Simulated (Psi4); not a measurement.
**r2SCAN-3c/def2-mTZVPP (core potential) run of CH3InO (In(CO)H3)**

Aim: the vertical ionisation energy of CH3InO (In(CO)H3) at r2SCAN-3c/def2-mTZVPP (core potential), from 2 runs. 

Program for the calculation: Psi4 1.11.

11 further runs of the same task are left out: 8 that didn't finish, 3 set aside as unsound or not needed.

**1. The molecule**

CH3InO has 6 atoms, charge 0, and is taken as a singlet. As SMILES, `[H][In]([H])([H])<-[C-]#[O+]`. The shape comes from GFN1-xTB, which is rough for such elements, and wasn't checked as a minimum.

Bond lengths: In1–C2 2.441 Å, C2–O3 1.120 Å, In1–H4 1.701 Å, In1–H5 1.700 Å, In1–H6 1.701 Å. Angles: In1–C2–O3 178.1°, C2–In1–H4 93.1°, C2–In1–H5 94.1°, C2–In1–H6 93.2°, H4–In1–H5 119.8°, H4–In1–H6 119.5°, H5–In1–H6 119.7°.

**2. Energy and gradient at r2SCAN-3c/def2-mTZVPP (core potential)**

ch3ino.json

```json
{
  "schema_name": "qcschema_input",
  "schema_version": 1,
  "molecule": {
    "schema_name": "qcschema_molecule",
    "schema_version": 2,
    "symbols": ["In", "C", "O", "H", "H", "H"],
    "geometry": [-0.02687191, -0.00162516, -1.79370914, 0.02161847, 0.03297572, 2.8193202, 0.08518885, -0.00888171, 4.93445286, 3.18176967, 0.00128501, -2.00067195, -1.64228539, 2.7661811, -2.0265045, -1.6194197, -2.78995386, -1.93288747],
    "molecular_charge": 0,
    "molecular_multiplicity": 1,
    "fix_symmetry": "c1",
    "fix_com": true,
    "fix_orientation": true
  },
  "driver": "gradient",
  "model": {
    "method": "r2scan-3c",
    "basis": "(auto)"
  },
  "keywords": {
    "reference": "rks",
    "scf_type": "direct"
  }
}
```

The run is started by

```bash
$ psi4 --qcschema ch3ino.json -n 1 --memory 1600MB
```

stdout:

```text
[...]
    !!!  WARNING: ECP capability is in beta. Please check occupations closely.  !!!
[...]
  Running in c1 symmetry.
[...]
  Nuclear repulsion =  101.357920274929910
[...]
  Multiplicity = 1
[...]
  Nalpha       = 19
  Nbeta        = 19
[...]
    Number of basis functions: 94
[...]
   @DF-RKS iter   1:  -305.06707326848664   -1.02432e+00   6.89434e-03 ADIIS/DIIS
[...]
   @RKS iter  17:  -305.25686056763004   -2.10321e-12   3.04395e-09 DIIS
[...]
    Orbital Energies [Eh]
    ---------------------
    Doubly Occupied:
       1A    -19.101685     2A    -10.199861     3A     -4.594950
       4A     -3.003286     5A     -2.992958     6A     -2.992934
       7A     -1.175966     8A     -0.702444     9A     -0.692504
      10A     -0.692484    11A     -0.690560    12A     -0.690506
      13A     -0.581722    14A     -0.489083    15A     -0.489054
      16A     -0.456365    17A     -0.350435    18A     -0.260576
      19A     -0.260479
[...]
  @RKS Final Energy:  -305.25686056763004
   => Energetics <=
    Nuclear Repulsion Energy =            101.3579202749299100
    One-Electron Energy =                -692.1253738477219031
    Two-Electron Energy =                 317.2337019782839889
    DFT Exchange-Correlation Energy =     -31.7250752539623946
    Empirical Dispersion Energy =           0.0019662808403546
    VV10 Nonlocal Energy =                  0.0000000000000000
    Total Energy =                       -305.2568605676300422
[...]
 Multipole Moments:
 ------------------------------------------------------------------------------------
     Multipole            Electronic (a.u.)      Nuclear  (a.u.)        Total (a.u.)
 ------------------------------------------------------------------------------------
 L = 1.  Multiply by 2.5417464519 to convert [e a0] to [Debye]
 Dipole X            :         -0.1609814            0.1669761            0.0059947
 Dipole Y            :         -0.0631202            0.0701845            0.0070643
 Dipole Z            :        -12.1028101           12.7635882            0.6607781
 Magnitude           :                                                    0.6608430
[...]
  -Total Gradient:
     Atom            X                  Y                   Z
    ------   -----------------  -----------------  -----------------
       1        0.000015783608    -0.000147030556     0.001847849690
       2        0.000316797283    -0.000162402941     0.014327232532
       3       -0.000437045361     0.000222037103    -0.018066690732
       4       -0.006119809759    -0.000032008723     0.000798559278
       5        0.003088995318    -0.005340239790     0.000860615301
       6        0.003126554650     0.005469701245     0.000633319978
[...]
```

The result, in JSON:

```text
{
 "driver": "gradient",
 "model": {
  "method": "r2scan-3c",
  "basis": "(auto)"
 },
 "success": true,
 "return_result": [1.5783608157617637e-05, -0.00014703055648746855, 0.0018478496898869522, 0.0003167972829306506, -0.00016240294125866234, 0.014327232531524108, -0.0004370453605487305, 0.0002220371026846632, -0.018066690731682936, -0.0061198097585594925, -3.2008722963389515e-05, 0.0007985592777696839, 0.0030889953177384247, -0.00534023978978701, 0.000860615301059119, 0.003126554649983064, 0.0054697012450420895, 0.0006333199779376334],
 "properties": {
  "calcinfo_nbasis": 94,
  "calcinfo_nmo": 94,
  "calcinfo_nalpha": 19,
  "calcinfo_nbeta": 19,
  "calcinfo_natom": 6,
  "nuclear_repulsion_energy": 101.35792027492991,
  "return_energy": -305.25686056763004,
  "return_gradient": [1.5783608157617637e-05, -0.00014703055648746855, 0.0018478496898869522, 0.0003167972829306506, -0.00016240294125866234, 0.014327232531524108, -0.0004370453605487305, 0.0002220371026846632, -0.018066690731682936, -0.0061198097585594925, -3.2008722963389515e-05, 0.0007985592777696839, 0.0030889953177384247, -0.00534023978978701, 0.000860615301059119, 0.003126554649983064, 0.0054697012450420895, 0.0006333199779376334],
  "scf_one_electron_energy": -692.1253738477219,
  "scf_two_electron_energy": 317.233701978284,
  "scf_xc_energy": -31.725075253962395,
  "scf_dispersion_correction_energy": -0.000910925959645426,
  "scf_dipole_moment": [0.00599468432863437, 0.007064308718265577, 0.6607780885864099],
  "scf_total_energy": -305.25686056763004,
  "scf_total_gradient": [1.5783608157617637e-05, -0.00014703055648746855, 0.0018478496898869522, 0.0003167972829306506, -0.00016240294125866234, 0.014327232531524108, -0.0004370453605487305, 0.0002220371026846632, -0.018066690731682936, -0.0061198097585594925, -3.2008722963389515e-05, 0.0007985592777696839, 0.0030889953177384247, -0.00534023978978701, 0.000860615301059119, 0.003126554649983064, 0.0054697012450420895, 0.0006333199779376334],
  "scf_iterations": 17
 }
}
```

It took 19 s on 1 thread of Intel Xeon 6975P-C (Granite Rapids), shared host; peak memory 0.93 GiB.

**3. The doublet cation at the same level**

input.inp

```
memory 1600 MB

molecule {
  1 2
  In    -0.014220    -0.000860    -0.949190
  C      0.011440     0.017450     1.491920
  O      0.045080    -0.004700     2.611200
  H      1.683720     0.000680    -1.058710
  H     -0.869060     1.463800    -1.072380
  H     -0.856960    -1.476380    -1.022840
  units angstrom
  symmetry c1
  no_reorient
  no_com
}

set {
  reference uks
  scf_type  direct
}

result, w = gradient("r2scan-3c", return_wfn=True)
```

The run is started by

```bash
$ psi4 input.inp input.out -n 1
```

input.out, shortened:

```text
[...]
    !!!  WARNING: ECP capability is in beta. Please check occupations closely.  !!!
[...]
  Running in c1 symmetry.
[...]
  Nuclear repulsion =  101.357920285658309
[...]
  Multiplicity = 2
[...]
  Nalpha       = 19
  Nbeta        = 18
[...]
    Number of basis functions: 94
[...]
   @DF-UKS iter   1:  -304.75149415888473   -7.32029e-01   6.14342e-03 DIIS/ADIIS
[...]
   @UKS iter  35:  -304.88490891623314   -1.08002e-12   8.84745e-09 DIIS
[...]
   @S^2 Observed:                7.637963634E-01
[...]
  @UKS Final Energy:  -304.88490891623314
   => Energetics <=
    Nuclear Repulsion Energy =            101.3579202856583095
    One-Electron Energy =                -683.2912832960312244
    Two-Electron Energy =                 308.4860388690544823
    DFT Exchange-Correlation Energy =     -31.4396253069680611
    Empirical Dispersion Energy =           0.0020405320533415
    VV10 Nonlocal Energy =                  0.0000000000000000
    Total Energy =                       -304.8849089162331438
[...]
 Multipole Moments:
 ------------------------------------------------------------------------------------
     Multipole            Electronic (a.u.)      Nuclear  (a.u.)        Total (a.u.)
 ------------------------------------------------------------------------------------
 L = 1.  Multiply by 2.5417464519 to convert [e a0] to [Debye]
 Dipole X            :          0.2931399            0.1669762            0.4601161
 Dipole Y            :         -0.0753291            0.0701844           -0.0051447
 Dipole Z            :        -13.3877273           12.7635882           -0.6241391
 Magnitude           :                                                    0.7754243
[...]
  -Total Gradient:
     Atom            X                  Y                   Z
    ------   -----------------  -----------------  -----------------
       1        0.045677585170    -0.001212031482    -0.006178717834
       2       -0.000847957780     0.000343962626    -0.006667258890
       3        0.000818393185    -0.000296821335     0.000437536616
       4       -0.026233261061     0.000407796875     0.006623761500
       5       -0.009553676742    -0.015621700068     0.003341701209
       6       -0.009678601549     0.016371901499     0.002932775684
[...]
```

Wall time 36 s (1 thread of Intel Xeon 6975P-C (Granite Rapids), shared host); peak memory 0.94 GiB.

**4. Results**

Level: r2SCAN-3c/def2-mTZVPP (core potential).

| quantity | value |
| --- | --- |
| singlet CH3InO: total energy | -305.25686 Eh |
| singlet CH3InO: dipole moment | 1.68 D |
| singlet CH3InO: HOMO energy | -7.09 eV |
| singlet CH3InO: LUMO energy | -2.81 eV |
| singlet CH3InO: HOMO–LUMO gap | 4.28 eV |
| singlet CH3InO: largest force on an atom | 0.929 eV/Å |
| doublet cation: total energy | -304.88491 Eh |
| doublet cation: HOMO energy (highest over α and β) | -13.16 eV |
| doublet cation: LUMO energy (lowest over α and β) | -13.02 eV |
| doublet cation: ⟨S²⟩ | 0.764 |
| doublet cation: largest force on an atom | 2.371 eV/Å |
| vertical ionisation energy (to the doublet cation) | 10.121 eV |

In words: Removing an electron at fixed nuclei costs 10.12 eV (977 kJ/mol). The largest force (singlet CH3InO) is 0.93 eV/Å: the shape isn't a stationary point for this species at this level. −ε(HOMO) before ionisation, 7.09 eV, is 3.03 eV below this ionisation energy.
